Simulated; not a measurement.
# AlIn3As4: levels at named points

Aim: the gap, band edges and levels at named points of AlIn3As4.

Program: an electronic-structure code. Level of theory: DFT PBEsol, scalar-relativistic, plane waves, PAW. These are calculated values, not measurements.

That is the level of the relaxation; later steps name their own.

**1. The structure to begin with**

It takes space group Amm2 (No. 38, orthorhombic). Conventional cell: a = 4.202 Å, b = 8.404 Å, c = 11.884 Å, α = 90.00°, β = 90.00°, γ = 90.00°. Al (site symmetry mm2) is surrounded by 4 As at 2.57 Å. In (site symmetry m) has 4 As at 2.57 Å as nearest neighbours. In (site symmetry mm2) has 4 As at 2.57 Å as nearest neighbours. As (site symmetry mm2) has 2 Al at 2.57 Å and 2 In at 2.57 Å as nearest neighbours. As (site symmetry m) has 1 Al at 2.57 Å and 3 In at 2.57 Å as nearest neighbours. As (site symmetry mm2) has 4 In at 2.57 Å as nearest neighbours.

Coordinates:

```
CELL_PARAMETERS angstrom
-5.94220 0.00000 5.94220
-5.94220 -5.94220 0.00000
0.00000 -5.94220 5.94220
ATOMIC_POSITIONS crystal
Al 0.00000 0.50000 0.00000
Al 0.00000 0.00000 0.00000
In 0.00000 0.50000 0.50000
In 0.00000 0.00000 0.50000
In 0.50000 0.50000 0.00000
In 0.50000 0.00000 0.00000
In 0.50000 0.50000 0.50000
In 0.50000 0.00000 0.50000
As 0.12500 0.12500 0.12500
As 0.12500 0.62500 0.12500
As 0.12500 0.12500 0.62500
As 0.12500 0.62500 0.62500
As 0.62500 0.12500 0.12500
As 0.62500 0.62500 0.12500
As 0.62500 0.12500 0.62500
As 0.62500 0.62500 0.62500
```

**2. A first look at the start**

The input, input.yaml:

```yaml
crystal:
  lattice:
    - [-5.9422, 0.0, 5.9422]
    - [-5.9422, -5.9422, 0.0]
    - [0.0, -5.9422, 5.9422]
  atoms:
    - { symbol: Al, position: [0.0, 0.5, 0.0] }
    - { symbol: Al, position: [0.0, 0.0, 0.0] }
    - { symbol: In, position: [0.0, 0.5, 0.5] }
    - { symbol: In, position: [0.0, 0.0, 0.5] }
    - { symbol: In, position: [0.5, 0.5, 0.0] }
    - { symbol: In, position: [0.5, 0.0, 0.0] }
    - { symbol: In, position: [0.5, 0.5, 0.5] }
    - { symbol: In, position: [0.5, 0.0, 0.5] }
    - { symbol: As, position: [0.125, 0.125, 0.125] }
    - { symbol: As, position: [0.125, 0.625, 0.125] }
    - { symbol: As, position: [0.125, 0.125, 0.625] }
    - { symbol: As, position: [0.125, 0.625, 0.625] }
    - { symbol: As, position: [0.625, 0.125, 0.125] }
    - { symbol: As, position: [0.625, 0.625, 0.125] }
    - { symbol: As, position: [0.625, 0.125, 0.625] }
    - { symbol: As, position: [0.625, 0.625, 0.625] }
basis:
  ecutwfc: 420
kpoints:
  mp_grid: { grid: [4, 4, 4] }
hamiltonian:
  xc: pbesol
scf:
  occupations: { method: gaussian, width: 0.1 }
output:
  forces: true
  stress: true
  eigenvalues: true
```

Command:

```
$ dft run input.yaml --threads 4 --pin off --max-ram 10240MiB --backend cpu --events-out ev --progress --plain --runs-dir out
```

The log of the run:

```text
Warning: RAYON_NUM_THREADS=4 ignored (pool sized by the plan → 4); use --threads N
Engine: dft, aarch64-unknown-linux-gnu
Pseudopotentials: kind: paw
Pseudopotential: Al, paw, valence charge 3, recommended cutoff 420 eV (normal), Al.paw
Pseudopotential: In, paw, valence charge 13, recommended cutoff 420 eV (normal), In.paw
Pseudopotential: As, paw, valence charge 15, recommended cutoff 420 eV (normal), As.paw
Functional definition: PBEsol
  exchange = pbesol_x
  correlation = pbesol_c
Crystal: 16 atoms, lattice volume = 419.635 Å³
Basis set: ecut = 420 eV, 8099 PW (Γ), exchange–correlation on 120×120×120 points (8 copies of the dense FFT grid, shifted against one another)
Bands: 123, of which v1, the nominal top of the filled ones, is band 102 counted from 1 (101 counted from 0)
Symmetry: 8 space group operations
Space group: Amm2 (ITA 38), of the structure as read, at distance tolerance 7.5e-5 Å
k-points: 18 of 64 (time reversal used)
Non-local potential: Al, projectors of the file, l = 0: 2, l = 1: 2, l = 2: 1
Non-local potential: In, projectors of the file, l = 0: 2, l = 1: 2, l = 2: 2, l = 3: 2
Non-local potential: As, projectors of the file, l = 0: 2, l = 1: 2, l = 2: 3, l = 3: 1
PAW form: soft (Blöchl's): semilocal exchange-correlation on the pseudo side does not see the compensation charge
PAW frozen core: Al, regenerated for the run's functional, and the local potential with it (the file was generated under x = pbe(κ = 0.804, μ = 0.2195149727645171), c = pbe(β = 0.06672455060314922))
PAW frozen core: In, regenerated for the run's functional, and the local potential with it (the file was generated under x = pbe(κ = 0.804, μ = 0.2195149727645171), c = pbe(β = 0.06672455060314922))
PAW frozen core: As, regenerated for the run's functional, and the local potential with it (the file was generated under x = pbe(κ = 0.804, μ = 0.2195149727645171), c = pbe(β = 0.06672455060314922))
PAW one-centre angular grid: Al, 110 points (default); XC on 64 Gauss nodes
PAW one-centre angular grid: In, 590 points (default); XC on 64 Gauss nodes
PAW one-centre angular grid: As, 590 points (default); XC on 64 Gauss nodes
Initial density: superposition of atomic densities (neutral atoms: chi_scale 0, normalization atom), corrected by the library's trained network
Initial wavefunctions: pseudopotential atomic-orbital guess
Functional: x = pbesol(κ = 0.804, μ = 0.12345679012345678), c = pbesol(β = 0.046)
SCF iter   1: F=—  HF=-72709.215354 eV  |F-HF|=—  |Δ(HF+E_count)|=         —  Δρ=4.20e-3  dr2=1.22e-1  ethr=1.77e-3  ⟨swp⟩=6.7  Hψ=9112  notcnv=0
preconditioner: auto → Resta (q_TF=auto, 2.419 Å⁻¹)  ε∞=3.4  [insulator: Δε(μ)=0.166 eV  Ē_g=13.047 eV  σ=0.100 eV  W_gap=0.74  n_scr=112 (ndim 8)  ℏωp=20.2 eV  f_vac=0.072  D(μ)=0.28/eV (n_scr^D=0)  ε∞_Penn≈3.4]
SCF iter   2: F=—  HF=-72709.179113 eV  |F-HF|=—  |Δ(HF+E_count)|=   3.62e-2  Δρ=1.85e-3  dr2=2.62e-2  ethr=5.98e-5  ⟨swp⟩=2.6  Hψ=4060  notcnv=0  defer=1
SCF iter   3: F=—  HF=-72709.173229 eV  |F-HF|=—  |Δ(HF+E_count)|=   5.88e-3  Δρ=5.16e-4  dr2=2.24e-3  ethr=1.29e-5  ⟨swp⟩=2.0  Hψ=2473  notcnv=0
automatic band count: iteration 3 solves 118 bands in place of 123: the levels show a gap, and the empty bands left out lie too high to hold charge; the band table lists the bands solved (type scf.n_extra_bands for more)
SCF iter   4: F=—  HF=-72709.173420 eV  |F-HF|=—  |Δ(HF+E_count)|=   1.91e-4  Δρ=2.05e-4  dr2=2.66e-4  ethr=1.10e-6  ⟨swp⟩=2.3  Hψ=3661  notcnv=0
SCF iter   5: F=—  HF=-72709.173603 eV  |F-HF|=—  |Δ(HF+E_count)|=   1.83e-4  Δρ=4.85e-5  dr2=1.24e-5  ethr=1.30e-7  ⟨swp⟩=2.0  Hψ=3808  notcnv=0
SCF iter   6: F=—  HF=-72709.173808 eV  |F-HF|=—  |Δ(HF+E_count)|=   2.05e-4  Δρ=1.29e-5  dr2=7.15e-7  ethr=6.09e-9  ⟨swp⟩=2.0  Hψ=3818  notcnv=0  defer=6
SCF iter   7: F=—  HF=-72709.173808 eV  |F-HF|=—  |Δ(HF+E_count)|=   6.75e-7  Δρ=3.78e-6  dr2=7.86e-8  ethr=4.90e-11  ⟨swp⟩=10.6  Hψ=9684  notcnv=0
SCF iter   8: F=-72709.173808 eV  HF=-72709.173808 eV  |F-HF|=5.68e-9  |Δ(HF+E_count)|=   1.46e-8  Δρ=1.13e-6  dr2=5.78e-9  ethr=3.85e-11  ⟨swp⟩=4.0  Hψ=7477  notcnv=0
SCF 1 converged in 8 iterations: F = -72709.173808 eV  dr2 = 5.78e-9
SCF converged after 8 iterations
Free energy (F): -72709.173808 eV
Harris-Foulkes:  -72709.173808 eV  (|F-HF|=5.68e-9)
Internal energy: -72709.172683 eV  (E = F + TS)
E sigma→0 (E₀):  -72709.173246 eV
Entropy (-TS):   -0.001125 eV (-0.070 meV/atom)
Fermi energy:    7.647538 eV
--- Per-component energies (eV) ---
  E_band       = -2424.592602
  E_kinetic    = 2339.061835
  E_local      = -24617.134016  (includes V_loc(G=0)·N_el)
  E_nonlocal   = -3114.053751
  E_hartree    = 12122.172249
  E_xc         = -1989.422354
  E_vxc        = -1292.572845  (∫ρ·V_xc dr)
  E_paw        = -39762.973118  (= ΣΔE_a)
  E_vpaw       = 15.762324  (= ΣTr[D̂ρ^β])
  E_aug_tail   = 0.000201  (compensation charges beyond the density's cutoff)
  E_ewald      = -17696.008851
  E_core_change = 9.185122  (= ΣΔE_core)
  E_smearing   = -0.001125  (= −TS)
  E_closure    = 0.000000  (closes the sum)
  Σ components = -72709.173808   (vs F -72709.173808, Δ=0.00e0)
--- Forces (eV/Å), atoms counted from 1 ---
  atom   1  Al     0.00000000    -0.00000000    -0.05348450
  atom   2  Al     0.00000000    -0.00000000    -0.05348450
  atom   3  In     0.04798839    -0.04798839     0.00030684
  atom   4  In     0.04798839    -0.04798839     0.00030684
  atom   5  In    -0.04798839     0.04798839     0.00030684
  atom   6  In    -0.04798839     0.04798839     0.00030684
  atom   7  In     0.00000000    -0.00000000     0.04768636
  atom   8  In     0.00000000    -0.00000000     0.04768636
  atom   9  As     0.00000000     0.00000000    -1.25668593
  atom  10  As     0.00000000     0.00000000    -1.25668593
  atom  11  As     0.62971121    -0.62971121     0.63175207
  atom  12  As     0.62971121    -0.62971121     0.63175207
  atom  13  As    -0.62971121     0.62971121     0.63175207
  atom  14  As    -0.62971121     0.62971121     0.63175207
  atom  15  As     0.00000000     0.00000000    -0.00163184
  atom  16  As     0.00000000     0.00000000    -0.00163184
  max |Σ_I F_I| component: 3.84e-6 eV/Å
--- Stress (GPa, compression-positive) ---
        1.664589       0.013382      -0.000000
        0.013382       1.664589       0.000000
       -0.000000       0.000000       1.652944
  P = ⅓ Tr σ = 1.6607 GPa (16.607 kbar)
--- Band table (eV; the first three rows and the last of 18) ---
  k-point 0: bands = ["-27.4119", "-27.4119", "-27.4116", "-27.4115", "-27.4115", "-27.4114", "-27.4053", "-27.4050", "-27.4050", "-27.4050", "-27.4048", "-27.4048", "-27.4047", "-27.4046", "-27.4020", "-27.4019", "-27.4018", "-27.4017", "-27.3934", "-27.3933", "-27.3899", "-27.3897", "-27.3863", "-27.3863", "-27.3860", "-27.3858", "-27.3858", "-27.3857", "-27.3856", "-27.3855", "-27.3855", "-27.3855", "-27.3854", "-27.3854", "-27.3746", "-27.3744", "-27.3717", "-27.3715", "-27.3675", "-27.3669", "-7.0109", "-7.0045", "-6.9709", "-6.9338", "-6.9190", "-6.9100", "-6.8580", "-6.8008", "-6.7940", "-6.7896", "-6.7742", "-6.7726", "-6.7480", "-6.7447", "-6.7413", "-6.7353", "-6.7335", "-6.7207", "-6.7067", "-6.7005", "-6.6842", "-6.6645", "-6.6636", "-6.6600", "-6.6599", "-6.6596", "-6.6576", "-6.6397", "-6.6388", "-6.6381", "-4.4636", "-3.0029", "-2.9951", "-2.8704", "-2.8659", "-2.3709", "-2.3693", "-2.3674", "1.5346", "1.5674", "1.5815", "1.6189", "1.6191", "1.9421", "2.0896", "5.1469", "5.1612", "5.1614", "5.1614", "5.1614", "5.1782", "6.4675", "6.4751", "6.4842", "6.4901", "6.5787", "6.5806", "6.5887", "6.5888", "7.5229", "7.5235", "7.5373", "7.7245", "8.6200", "8.6347", "8.6796", "8.6844", "8.9146", "8.9321", "8.9326", "9.4953", "9.5462", "9.6013", "11.4071", "11.4212", "11.4247", "11.9973", "12.0419"]
  k-point 1: bands = ["-27.4119", "-27.4119", "-27.4116", "-27.4115", "-27.4115", "-27.4114", "-27.4052", "-27.4050", "-27.4050", "-27.4050", "-27.4048", "-27.4048", "-27.4047", "-27.4046", "-27.4020", "-27.4019", "-27.4018", "-27.4017", "-27.3934", "-27.3933", "-27.3899", "-27.3897", "-27.3863", "-27.3862", "-27.3860", "-27.3859", "-27.3858", "-27.3857", "-27.3856", "-27.3856", "-27.3855", "-27.3855", "-27.3854", "-27.3854", "-27.3746", "-27.3744", "-27.3717", "-27.3715", "-27.3675", "-27.3669", "-7.0031", "-6.9948", "-6.9693", "-6.9292", "-6.9221", "-6.9016", "-6.8590", "-6.8034", "-6.7957", "-6.7898", "-6.7712", "-6.7704", "-6.7518", "-6.7467", "-6.7431", "-6.7376", "-6.7363", "-6.7301", "-6.7014", "-6.6956", "-6.6828", "-6.6706", "-6.6662", "-6.6643", "-6.6611", "-6.6609", "-6.6585", "-6.6431", "-6.6413", "-6.6406", "-4.3016", "-3.2548", "-2.9358", "-2.8572", "-2.8223", "-2.4868", "-2.4743", "-2.4604", "1.7485", "1.7506", "1.7510", "1.7657", "1.9724", "2.2686", "2.3871", "4.7887", "4.7901", "4.7916", "5.3044", "5.3168", "5.3313", "5.6239", "5.6274", "5.6491", "5.7485", "6.2330", "6.2561", "6.3111", "6.6324", "6.6443", "7.3375", "7.3455", "8.7543", "8.8949", "9.2510", "9.2761", "9.2867", "9.6072", "9.6087", "9.6150", "10.2503", "10.2729", "10.2939", "11.5819", "11.6776", "11.6806", "11.6813", "11.7991"]
  k-point 2: bands = ["-27.4119", "-27.4119", "-27.4116", "-27.4115", "-27.4115", "-27.4114", "-27.4052", "-27.4051", "-27.4050", "-27.4050", "-27.4048", "-27.4048", "-27.4047", "-27.4047", "-27.4020", "-27.4019", "-27.4018", "-27.4017", "-27.3934", "-27.3933", "-27.3899", "-27.3897", "-27.3861", "-27.3861", "-27.3860", "-27.3860", "-27.3857", "-27.3857", "-27.3856", "-27.3856", "-27.3855", "-27.3855", "-27.3855", "-27.3855", "-27.3746", "-27.3744", "-27.3717", "-27.3716", "-27.3675", "-27.3669", "-6.9945", "-6.9839", "-6.9679", "-6.9241", "-6.9221", "-6.8965", "-6.8618", "-6.8139", "-6.7906", "-6.7893", "-6.7684", "-6.7594", "-6.7555", "-6.7510", "-6.7477", "-6.7439", "-6.7407", "-6.7374", "-6.6900", "-6.6860", "-6.6831", "-6.6806", "-6.6776", "-6.6650", "-6.6629", "-6.6619", "-6.6591", "-6.6474", "-6.6429", "-6.6425", "-3.9402", "-3.7395", "-2.7942", "-2.7394", "-2.7301", "-2.6778", "-2.6420", "-2.5924", "1.9462", "1.9504", "1.9552", "1.9833", "2.2208", "2.4695", "3.7330", "3.9726", "4.6559", "4.6726", "4.6812", "4.7259", "4.7491", "4.7641", "5.6620", "5.7012", "5.7469", "5.7781", "5.7793", "5.7939", "6.8465", "6.8591", "7.0470", "7.0472", "8.9784", "9.0012", "9.6424", "9.6866", "9.7358", "9.8808", "9.8867", "9.8936", "11.7307", "11.8162", "11.8934", "11.9831", "12.0105", "12.0160", "12.0289", "12.0360"]
  k-point 17: bands = ["-27.4119", "-27.4119", "-27.4116", "-27.4115", "-27.4115", "-27.4114", "-27.4053", "-27.4050", "-27.4050", "-27.4050", "-27.4049", "-27.4047", "-27.4047", "-27.4046", "-27.4020", "-27.4019", "-27.4018", "-27.4017", "-27.3934", "-27.3933", "-27.3899", "-27.3897", "-27.3864", "-27.3862", "-27.3860", "-27.3858", "-27.3858", "-27.3857", "-27.3856", "-27.3855", "-27.3855", "-27.3855", "-27.3854", "-27.3853", "-27.3746", "-27.3744", "-27.3718", "-27.3716", "-27.3675", "-27.3669", "-6.9917", "-6.9573", "-6.9521", "-6.9450", "-6.9281", "-6.9048", "-6.8632", "-6.8210", "-6.7703", "-6.7702", "-6.7669", "-6.7669", "-6.7667", "-6.7613", "-6.7568", "-6.7534", "-6.7408", "-6.7240", "-6.6950", "-6.6898", "-6.6728", "-6.6726", "-6.6684", "-6.6671", "-6.6664", "-6.6661", "-6.6579", "-6.6550", "-6.6509", "-6.6488", "-3.7388", "-3.5510", "-3.0879", "-3.0819", "-2.9685", "-2.9300", "-2.3185", "-2.3168", "1.7190", "1.9622", "2.4539", "2.4553", "2.7015", "2.8037", "3.7831", "4.0467", "4.4068", "4.4729", "4.5441", "4.5612", "4.5619", "4.5684", "4.6453", "4.6693", "5.9663", "5.9936", "6.1424", "6.1430", "6.4339", "6.4607", "6.5108", "6.5112", "9.6547", "9.8057", "10.2005", "10.2201", "10.3431", "10.3434", "10.4663", "10.5359", "11.6719", "11.6855", "11.9365", "12.1442", "12.5315", "12.5426", "12.5821", "12.5897"]
```

Wall time 26 s (4 threads of Arm Neoverse V1, shared host); peak memory 1.6 GiB.

The probe gives pressure 1.7 GPa, largest force 1.26 eV/Å, gap on this mesh 0.19 eV. Stress or forces are large, so a loose relaxation on a coarse mesh comes first.

(Part 1 of 4 ends here.)
